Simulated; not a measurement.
# Manganese, beta-Sn type under r²SCAN: ground state and equation of state, part 2 of 2

What does r²SCAN give for manganese in the beta-Sn type structure? We relax it, solve it on a dense k-mesh, switch on spin-orbit coupling, then scale the cell to 7 volumes from 88 to 112 % of the relaxed one and try a fit of the equation of state. The k-meshes are 14×14×10 for the relaxation; 25×25×13 for the dense run; 15×15×8 for spin-orbit coupling; 17×17×9 for the volumes.

DFT, r2SCAN, plane waves (500 eV) with PAW, scalar-relativistic. Earlier steps stand in the parts before.

## Step 4: Spin-orbit coupling switched on

Contents of input.yaml:

```yaml
crystal:
  lattice:
    - [-1.5982832299, 1.5977064155, 1.1796642306]
    - [1.5977064155, -1.5982832299, 1.1796642306]
    - [2.8016166079, 2.8016166079, -1.1807206671]
  atoms:
    - { symbol: Mn, position: [0.9999032545, 9.67455e-05, 0.0] }
    - { symbol: Mn, position: [0.7500967455, 0.2499032545, 0.5] }
hamiltonian:
  xc: r2scan
  pseudopotentials:
    kind: paw_fr
    paw:
      Mn: "pseudopotentials/Mn.paw"
basis:
  ecutwfc: 500
  fft_grid_basis: typed
kpoints:
  mp_grid: { grid: [15, 15, 8], shift: [0, 0, 0] }
magnetization:
  noncollinear: true
  spin_orbit: true
scf:
  occupations: { method: fermi_dirac, width: 0.1 }
output:
  write_density: true
  write_potential: true
  elf: true
  volumetric_format: npy
```

Command:

```bash
$ dft run input.yaml --threads 1 --pin off --max-ram 3584MiB --backend cpu --events-out ev --progress --plain --runs-dir out
```

What it wrote, shortened:

```text
[...]
Pseudopotentials: kind: paw_fr
Pseudopotential: Mn, paw_fr, valence charge 15, recommended cutoff 500 eV (meta_gga), <dir>
Functional definition: r2SCAN
[...]
non-collinear run that drives no moment, with spin-orbit: no starting moment large enough to seed its density (crystal.atoms[].spin), no starting occupations that ask for one, no magnetisation constraint and no magnetic field, so the semilocal B_xc is pinned to zero
[...]
SCF converged after 9 iterations
Magnetization: |M| = 0.0000 μB,  M = (+0.0000, +0.0000, +0.0000) μB
Absolute magnetization: 0.0000 μB (∫|m|)
  site 0: m = (+0.0000, +0.0000, +0.0000) μB, |m| = 0.0000 μB  (R = 0.97 Å)
  site 1: m = (+0.0000, +0.0000, +0.0000) μB, |m| = 0.0000 μB  (R = 0.97 Å)
Free energy (F): -7804.561563 eV
[...]
E sigma→0 (E₀):  -7804.504261 eV
Entropy (-TS):   -0.114606 eV (-57.303 meV/atom)
Fermi energy:    20.873678 eV
[...]
--- Band table (eV; the first three rows and the last of 488) ---
[...]
```

It took 4 min on 1 thread of Intel Xeon Platinum 8259CL at 2.50GHz (Skylake/Cascade Lake), shared host; peak memory 1.1 GiB.

With and without spin-orbit coupling:

```
                          scalar-relativistic      with spin-orbit coupling
         k-mesh                      25×25×13                       15×15×8
gap on the mesh  none (levels filled in part)  none (levels filled in part)
```

The meshes differ, so small differences between the columns need not come from spin-orbit coupling.

Axes a, b and c in the maps are those of this run's conventional cell (a, b, c = 2.359, 4.520, 7.923 Å).

Density in a lattice plane of the grid's cell (edges 2.36 and 7.92 Å, at 0.250 of the third edge), which holds Mn.

Ten even steps from ' ' (0.28 e/Å³) to '@' (28.11 e/Å³):
```
                
                
                
  ::==::        
..**@@**..      
  ::==::        
                
                
                
                
                
                
                
          ::==::
..      ..**@@**
          ::==::
                
                
                
                
```
Columns run along the first of these edges and rows up along the second, over one cell in 8 and 20 even steps from the bottom left corner. Atoms in the plane (fractional): Mn at (0.25, 0.75), Mn at (0.75, 0.25).

ELF in the same plane.

Ten even steps from ' ' (0.14) to '@' (0.91):
```
::::--::::::::::
::::::::::------
    ..    ..--..
::**##**::  ::  
++%%@@%%++......
::**##**::  ::  
    ..    ..--..
::::::::::------
::::--::::::::::
....::......::..
::::::::::::--::
::------::::::::
  ..--..    ..  
::  ::  ::**##**
++......++%%@@%%
::  ::  ::**##**
  ..--..    ..  
::------::::::::
::::::::::::--::
....::......::..
```
Columns run along the first of these edges and rows up along the second, over one cell in 8 and 20 even steps from the bottom left corner. Atoms in the plane (fractional): Mn at (0.25, 0.75), Mn at (0.75, 0.25).

Both are smooth fields of the valence electrons: close to the nuclei they are not physical.

## Step 5: Equation of state: 88 %

Contents of input.yaml:

```yaml
crystal:
  lattice:
    - [-1.531609201, 1.531056449, 1.1304533238]
    - [1.531056449, -1.531609201, 1.1304533238]
    - [2.6847442894, 2.6847442894, -1.13146569]
  atoms:
    - { symbol: Mn, position: [0.9999032545, 9.67455e-05, 0.0] }
    - { symbol: Mn, position: [0.7500967455, 0.2499032545, 0.5] }
hamiltonian:
  xc: r2scan
  pseudopotentials:
    kind: paw
    paw:
      Mn: "pseudopotentials/Mn.paw"
basis:
  ecutwfc: 500
  fft_grid_basis: typed
kpoints:
  mp_grid: { grid: [17, 17, 9], shift: [0, 0, 0] }
magnetization:
  spin_polarized: false
scf:
  occupations: { method: fermi_dirac, width: 0.1 }
  lower_state_search: "off"
output:
  stress: true
```

Command:

```bash
$ dft run input.yaml --threads 1 --pin off --max-ram 3584MiB --backend cpu --events-out ev --progress --plain --runs-dir out
```

What it wrote, shortened:

```text
[...]
[... 3 set-up lines as earlier in the session ...]
[...]
Crystal: 2 atoms, lattice volume = 18.588 Å³
Basis set: ecut = 500 eV, 467 PW (Γ), exchange–correlation on 72×72×120 points (64 copies of the dense FFT grid, shifted against one another)
[...]
SCF converged after 6 iterations
Free energy (F): -7806.438659 eV
[...]
E sigma→0 (E₀):  -7806.390554 eV
Entropy (-TS):   -0.096210 eV (-48.105 meV/atom)
Fermi energy:    24.217468 eV
[...]
--- Stress (GPa, compression-positive) ---
       50.957709       1.398170      -0.018637
        1.398170      50.957709      -0.018637
       -0.018638      -0.018638      49.638056
  P = ⅓ Tr σ = 50.5178 GPa (505.178 kbar)
```

Wall time 34 s (1 thread of Intel Xeon Platinum 8259CL at 2.50GHz (Skylake/Cascade Lake), shared host); peak memory 0.75 GiB.

## Step 6: Equation of state: 92 %

Edit input.yaml of step 5 so:

```diff
@@ -2,5 +2,5 @@
   lattice:
-    - [-1.531609201, 1.531056449, 1.1304533238]
-    - [1.531056449, -1.531609201, 1.1304533238]
-    - [2.6847442894, 2.6847442894, -1.13146569]
+    - [-1.5544724105, 1.5539114073, 1.1473282493]
+    - [1.5539114073, -1.5544724105, 1.1473282493]
+    - [2.7248210082, 2.7248210082, -1.1483557277]
   atoms:
```

Command:

```bash
$ dft run input.yaml --threads 1 --pin off --max-ram 3584MiB --backend cpu --events-out ev --progress --plain --runs-dir out
```

What it wrote, shortened:

```text
[...]
[... 3 set-up lines as earlier in the session ...]
[...]
Crystal: 2 atoms, lattice volume = 19.433 Å³
Basis set: ecut = 500 eV, 507 PW (Γ), exchange–correlation on 80×80×120 points (64 copies of the dense FFT grid, shifted against one another)
[...]
SCF converged after 6 iterations
Free energy (F): -7806.648849 eV
[...]
E sigma→0 (E₀):  -7806.597820 eV
Entropy (-TS):   -0.102060 eV (-51.030 meV/atom)
Fermi energy:    23.008758 eV
[...]
--- Stress (GPa, compression-positive) ---
       30.212043       0.819165      -0.015865
        0.819165      30.212043      -0.015865
       -0.015866      -0.015866      29.388717
  P = ⅓ Tr σ = 29.9376 GPa (299.376 kbar)
```

Run time: 51 s. Hardware: 1 thread of Intel Xeon Platinum 8259CL at 2.50GHz (Skylake/Cascade Lake), shared host; peak memory 0.76 GiB.

## Step 7: Equation of state: 96 %

Edit input.yaml of step 6 so:

```diff
@@ -2,5 +2,5 @@
   lattice:
-    - [-1.5544724105, 1.5539114073, 1.1473282493]
-    - [1.5539114073, -1.5544724105, 1.1473282493]
-    - [2.7248210082, 2.7248210082, -1.1483557277]
+    - [-1.5766821599, 1.5761131413, 1.1637208676]
+    - [1.5761131413, -1.5766821599, 1.1637208676]
+    - [2.7637522824, 2.7637522824, -1.1647630263]
   atoms:
@@ -26 +26,5 @@
   stress: true
+  write_density: true
+  write_potential: true
+  elf: true
+  volumetric_format: npy
```

Command:

```bash
$ dft run input.yaml --threads 1 --pin off --max-ram 3584MiB --backend cpu --events-out ev --progress --plain --runs-dir out
```

What it wrote, shortened:

```text
[...]
[... 3 set-up lines as earlier in the session ...]
[...]
Crystal: 2 atoms, lattice volume = 20.278 Å³
Basis set: ecut = 500 eV, 519 PW (Γ), exchange–correlation on 80×80×120 points (64 copies of the dense FFT grid, shifted against one another)
[...]
--- Stress (GPa, compression-positive) ---
       13.498794       0.352126      -0.013265
        0.352126      13.498794      -0.013265
       -0.013265      -0.013265      13.084879
  P = ⅓ Tr σ = 13.3608 GPa (133.608 kbar)
--- Band table (eV; the first three rows and the last of 693) ---
  k-point 0: bands = ["-60.8077", "-60.5669", "-28.7277", "-27.8777", "-27.7303", "-27.7240", "-27.6468", "-27.6304", "12.5044", "16.5773", "19.5005", "19.5958", "20.6728", "21.2963", "21.4541", "21.4624", "22.3194", "22.6393", "22.6973"]
[...]
```

It took 60 s on 1 thread of Intel Xeon Platinum 8259CL at 2.50GHz (Skylake/Cascade Lake), shared host; peak memory 0.76 GiB.

## Step 8: Equation of state: 100 %

Edit input.yaml of step 7 so:

```diff
@@ -2,5 +2,5 @@
   lattice:
-    - [-1.5766821599, 1.5761131413, 1.1637208676]
-    - [1.5761131413, -1.5766821599, 1.1637208676]
-    - [2.7637522824, 2.7637522824, -1.1647630263]
+    - [-1.5982832299, 1.5977064155, 1.1796642306]
+    - [1.5977064155, -1.5982832299, 1.1796642306]
+    - [2.8016166079, 2.8016166079, -1.1807206671]
   atoms:
```

Command:

```bash
$ dft run input.yaml --threads 1 --pin off --max-ram 3584MiB --backend cpu --events-out ev --progress --plain --runs-dir out
```

What it wrote, shortened:

```text
[...]
[... 3 set-up lines as earlier in the session ...]
[...]
Crystal: 2 atoms, lattice volume = 21.123 Å³
Basis set: ecut = 500 eV, 543 PW (Γ), exchange–correlation on 80×80×128 points (64 copies of the dense FFT grid, shifted against one another)
[...]
SCF converged after 7 iterations
Free energy (F): -7806.795412 eV
[...]
E sigma→0 (E₀):  -7806.738359 eV
Entropy (-TS):   -0.114106 eV (-57.053 meV/atom)
Fermi energy:    20.871211 eV
[...]
--- Stress (GPa, compression-positive) ---
        0.028320      -0.035050      -0.010938
       -0.035050       0.028320      -0.010938
       -0.010938      -0.010938      -0.057194
  P = ⅓ Tr σ = -0.0002 GPa (-0.002 kbar)
--- Band table (eV; the first three rows and the last of 693) ---
[... band rows left out ...]
[...]
```

Wall time 80 s (1 thread of Intel Xeon Platinum 8259CL at 2.50GHz (Skylake/Cascade Lake), shared host); peak memory 0.82 GiB.

## Step 9: Equation of state: 104 %

Edit input.yaml of step 8 so:

```diff
@@ -2,5 +2,5 @@
   lattice:
-    - [-1.5982832299, 1.5977064155, 1.1796642306]
-    - [1.5977064155, -1.5982832299, 1.1796642306]
-    - [2.8016166079, 2.8016166079, -1.1807206671]
+    - [-1.6193156843, 1.6187312794, 1.1951879085]
+    - [1.6187312794, -1.6193156843, 1.1951879085]
+    - [2.8384842122, 2.8384842122, -1.1962582472]
   atoms:
```

Command:

```bash
$ dft run input.yaml --threads 1 --pin off --max-ram 3584MiB --backend cpu --events-out ev --progress --plain --runs-dir out
```

What it wrote, shortened:

```text
[...]
[... 3 set-up lines as earlier in the session ...]
[...]
Crystal: 2 atoms, lattice volume = 21.968 Å³
Basis set: ecut = 500 eV, 579 PW (Γ), exchange–correlation on 80×80×128 points (64 copies of the dense FFT grid, shifted against one another)
[...]
SCF converged after 8 iterations
Free energy (F): -7806.765996 eV
[...]
E sigma→0 (E₀):  -7806.705883 eV
Entropy (-TS):   -0.120226 eV (-60.113 meV/atom)
Fermi energy:    19.921926 eV
[...]
--- Stress (GPa, compression-positive) ---
      -10.825136      -0.360926      -0.008898
       -0.360926     -10.825136      -0.008898
       -0.008898      -0.008898     -10.651370
  P = ⅓ Tr σ = -10.7672 GPa (-107.672 kbar)
--- Band table (eV; the first three rows and the last of 693) ---
[... band rows left out ...]
[...]
```

Wall time 95 s (1 thread of Intel Xeon Platinum 8259CL at 2.50GHz (Skylake/Cascade Lake), shared host); peak memory 0.84 GiB.

## Step 10: Equation of state: 108 %

Edit input.yaml of step 9 so:

```diff
@@ -2,5 +2,5 @@
   lattice:
-    - [-1.6193156843, 1.6187312794, 1.1951879085]
-    - [1.6187312794, -1.6193156843, 1.1951879085]
-    - [2.8384842122, 2.8384842122, -1.1962582472]
+    - [-1.6398155274, 1.6392237242, 1.2103184756]
+    - [1.6392237242, -1.6398155274, 1.2103184756]
+    - [2.8744182068, 2.8744182068, -1.2114023643]
   atoms:
@@ -26,5 +26 @@
   stress: true
-  write_density: true
-  write_potential: true
-  elf: true
-  volumetric_format: npy
```

Command:

```bash
$ dft run input.yaml --threads 1 --pin off --max-ram 3584MiB --backend cpu --events-out ev --progress --plain --runs-dir out
```

What it wrote, shortened:

```text
[...]
[... 3 set-up lines as earlier in the session ...]
[...]
Crystal: 2 atoms, lattice volume = 22.813 Å³
Basis set: ecut = 500 eV, 583 PW (Γ), exchange–correlation on 80×80×128 points (64 copies of the dense FFT grid, shifted against one another)
[...]
SCF converged after 8 iterations
Free energy (F): -7806.685539 eV
[...]
E sigma→0 (E₀):  -7806.622352 eV
Entropy (-TS):   -0.126373 eV (-63.186 meV/atom)
Fermi energy:    19.040846 eV
[...]
--- Stress (GPa, compression-positive) ---
      -19.555776      -0.634744      -0.007071
       -0.634744     -19.555776      -0.007071
       -0.007072      -0.007072     -19.180144
  P = ⅓ Tr σ = -19.4306 GPa (-194.306 kbar)
```

It took 71 s on 1 thread of Intel Xeon Platinum 8259CL at 2.50GHz (Skylake/Cascade Lake), shared host; peak memory 0.85 GiB.

## Step 11: Equation of state: 112 %

Edit input.yaml of step 10 so:

```diff
@@ -2,5 +2,5 @@
   lattice:
-    - [-1.6398155274, 1.6392237242, 1.2103184756]
-    - [1.6392237242, -1.6398155274, 1.2103184756]
-    - [2.8744182068, 2.8744182068, -1.2114023643]
+    - [-1.6598152488, 1.6592162278, 1.2250799119]
+    - [1.6592162278, -1.6598152488, 1.2250799119]
+    - [2.9094755424, 2.9094755424, -1.22617702]
   atoms:
@@ -26 +26,5 @@
   stress: true
+  write_density: true
+  write_potential: true
+  elf: true
+  volumetric_format: npy
```

Command:

```bash
$ dft run input.yaml --threads 1 --pin off --max-ram 3584MiB --backend cpu --events-out ev --progress --plain --runs-dir out
```

What it wrote, shortened:

```text
[...]
[... 3 set-up lines as earlier in the session ...]
[...]
Crystal: 2 atoms, lattice volume = 23.658 Å³
Basis set: ecut = 500 eV, 591 PW (Γ), exchange–correlation on 80×80×128 points (64 copies of the dense FFT grid, shifted against one another)
[...]
SCF converged after 8 iterations
Free energy (F): -7806.564057 eV
[...]
E sigma→0 (E₀):  -7806.497795 eV
Entropy (-TS):   -0.132525 eV (-66.262 meV/atom)
Fermi energy:    18.221063 eV
[...]
--- Stress (GPa, compression-positive) ---
      -26.560440      -0.864021      -0.005472
       -0.864021     -26.560440      -0.005472
       -0.005473      -0.005473     -26.028918
  P = ⅓ Tr σ = -26.3833 GPa (-263.833 kbar)
--- Band table (eV; the first three rows and the last of 693) ---
[... band rows left out ...]
[...]
```

Wall time 81 s (1 thread of Intel Xeon Platinum 8259CL at 2.50GHz (Skylake/Cascade Lake), shared host); peak memory 0.85 GiB.

## Step 12: Energy and pressure against volume

All volumes keep the relaxed shape and fractional coordinates.

```
V (Å³/atom)  E − E₀ (meV/atom)  P from the stress (GPa)  P from the fit (GPa)
      9.294              173.9                    50.52                 50.05
      9.717               70.3                    29.94                 29.36
     10.139               15.5                    13.36                 12.77
     10.562                0.0                     0.00                 -0.57
     10.984               16.2                   -10.77                -11.33
     11.406               58.0                   -19.43                -20.01
     11.829              120.3                   -26.38                -27.02
```

Fit (Birch-Murnaghan, third order): V₀ = 10.541 Å³/atom, B₀ = 301 GPa, B₀′ = 4.4, largest residual 0.04 meV/atom.

The fit is made to E(σ → 0), while the stress belongs to the free energy F; that is one source of the offset between the two pressures.

## Step 13: Summary of results

The summary covers parts 1 to 2.

```
                                 quantity                                  value
           space group (spins left aside)                          Fddd (No. 70)
                        conventional cell  a = 2.359 Å, b = 4.520 Å, c = 7.923 Å
                                   volume                         10.562 Å³/atom
                        shortest distance                                2.355 Å
                          gap on the mesh           none (levels filled in part)
relative to alpha-Mn (A12), ferrimagnetic                          +522 meV/atom
                              V₀, B₀, B₀′           10.541 Å³/atom, 301 GPa, 4.4
```

In words: The relaxation shrank the cell by 14.4 % in volume. What began as beta-Sn type has relaxed into Fddd. What follows belongs to that structure, not to the type named at the start. The mesh has less symmetry than the lattice, which may have let the distortion in. It lies 522 meV/atom above the element's reference form at the same level (alpha-Mn (A12), ferrimagnetic, from a run of its own); part of this is magnetic energy, as this run has no moments. No gap shows: it is a metal or semimetal at this level. Totals with and without spin-orbit coupling (+1.1 eV/atom apart) can't be read as binding, since the two-component data shift the zero of energy. B₀ comes out at 301 GPa, among the stiffest elements; letting shape and positions relax at each volume could only lower it.
